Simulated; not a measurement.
# CGa (charge -1): test of scalar relativity in Python

Wanted for CGa (charge -1): a test of scalar relativity.

Computed with an electronic-structure code through its Python package. The levels of theory stand in the script.

### Step 1. The system

Bond lengths: Ga1–C2 2.015 Å.

Input file cga.xyz:

```xyz
2

Ga    0.00000    0.00000    0.00000
C     0.00000    0.00000    2.01500
```

### Step 2. The code

cga_x2c.py

```python
# -*- coding: utf-8 -*-
import warnings

import dft as az
import numpy as np

config = {
    "functional": "pbe0",
    "charge": -1,
}

warnings.simplefilter("ignore", az.DeckWarning)

system = az.Crystal.molecule_from_extxyz("cga.xyz")

calc = (
    system.calculation()
    .functional(config["functional"])
    .charge(config["charge"])
    .spin("collinear", total=2)
    .scf(lower_state_search="off")
    .forces()
)
sets = {"none": "cc-pVTZ", "scalar": "cc-pVTZ-DK"}
found = {kind: calc.basis(gaussian=basis).pseudopotentials(relativity=kind).run(threads=1).report for kind, basis in sets.items()}
for kind, each in found.items():
    dipole = 4.803205 * np.linalg.norm(each["charge_distribution"]["dipole_moment_e_ang"])
    print(f"{kind:7s} E = {each['free_energy_ev']:.4f} eV  dipole {dipole:.3f} D  largest force component {np.abs(each['forces_ev_ang']).max():.4f} eV/A")
print(f"relativity lowers the total energy by {found['none']['free_energy_ev'] - found['scalar']['free_energy_ev']:.3f} eV")
```

### Step 3. The input behind the calls

The package turns the script's settings into the engine's input (first run):

```yaml
crystal:
  periodic: [false, false, false]
  atoms:
    - { symbol: Ga, position_ang: [0.0, 0.0, 0.0] }
    - { symbol: C, position_ang: [0.0, 0.0, 2.015] }
basis:
  gaussian:
    orbitals: cc-pVTZ
hamiltonian:
  xc: pbe0
  pseudopotentials:
    relativity: none
magnetization:
  spin_polarized: true
  initial_magnetization: 2.0
total_charge: -1.0
scf:
  lower_state_search: "off"
output:
  forces: true
```

### Step 4. Running it

Run with:

```console
python cga_x2c.py
```

What it wrote:

```text
none    E = -53403.4495 eV  dipole 3.066 D  largest force component 1.3427 eV/A
scalar  E = -53920.6261 eV  dipole 3.168 D  largest force component 1.3842 eV/A
relativity lowers the total energy by 517.177 eV
```

Run time: 3.7 s. Hardware: 1 thread of Arm Neoverse V1, shared host; peak memory 0.2 GiB.

### Step 5. Inputs of later runs

The engine's inputs for the other runs:

Run 2, against run 1:

```diff
@@ -8 +8 @@
-    orbitals: cc-pVTZ
+    orbitals: cc-pVTZ-DK
@@ -12 +12 @@
-    relativity: none
+    relativity: scalar
```

### Step 6. The runs side by side

From the records of these 2 runs:

```csv
run,basis,relativity,energy (eV),<S²>,SCF cycles,CPU time (s)
1,cc-pVTZ,none,-53403.4495,2.20,22,1.5
2,cc-pVTZ-DK,scalar,-53920.6261,2.20,22,1.6
```

### Step 7. Outcome

```
                                 quantity       value
relativistic lowering of the total energy  517.177 eV
                            runs compared           2
```

Both runs converged. Reading the output:
- The geometry is a force-field or estimated start, not a minimum of this method. The basis set changes with the Hamiltonian (a set recontracted for scalar relativity), and most of the change in the total lies in the cores.
- The species is open-shell (spin multiplicity 3).
- An ion's dipole depends on the origin; the program takes it about the centre of nuclear charge.
- The spin state was assumed, and another may lie lower.
- Anions want diffuse functions, which this basis lacks. The dipole of an ion depends on the origin.
